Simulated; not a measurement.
# Fe: substituted relatives

Program: an electronic-structure code. Level of theory: DFT PBEsol, scalar-relativistic, plane waves, PAW. These are calculated values, not measurements.

## (1) The structure to begin with

It takes space group Im-3m (No. 229, cubic). The conventional cell has a = 2.786 Å, b = 2.786 Å, c = 2.786 Å, α = 90.00°, β = 90.00°, γ = 90.00°. Fe (site symmetry m-3m) is surrounded by 8 Fe at 2.41 Å.

Coordinates:

```
Fe
1.0
    -1.39290    1.39290    1.39290
     1.39290   -1.39290    1.39290
     1.39290    1.39290   -1.39290
Fe
1
Direct
  0.00000 0.00000 0.00000
```

It goes back to a database entry, which need not be the stable form.

It is the result of an earlier relaxation at this level (volume 10.81 Å³/atom; gap on the mesh: none (metal), site moments up to 2.1 μB).

## (2) The substitution Fe → Zn

Zn starts from the relaxed positions of Fe, with all lengths scaled by 0.949 from the atoms' radii.

## (3) Probe: one point on a coarse mesh (Zn)

Input file input.yaml:

```yaml
crystal:
  lattice:
    - [-1.321463715, 1.321463715, 1.321463715]
    - [1.321463715, -1.321463715, 1.321463715]
    - [1.321463715, 1.321463715, -1.321463715]
  atoms:
    - { symbol: Zn, position: [0.0, 0.0, 0.0] }
basis:
  ecutwfc: 420
kpoints:
  mp_grid: { grid: [10, 10, 10] }
hamiltonian:
  xc: pbesol
scf:
  occupations: { method: gaussian, width: 0.1 }
output:
  forces: true
  stress: true
  eigenvalues: true
```

The run is started by

```sh
$ dft run input.yaml --threads 1 --pin off --max-ram 1331MiB --backend cpu --events-out ev --progress --plain --runs-dir out
```

What time and memory should one allow on 1 thread of an Arm CPU, shared host?

About 1.1 s, with a peak of 0.31 GiB.
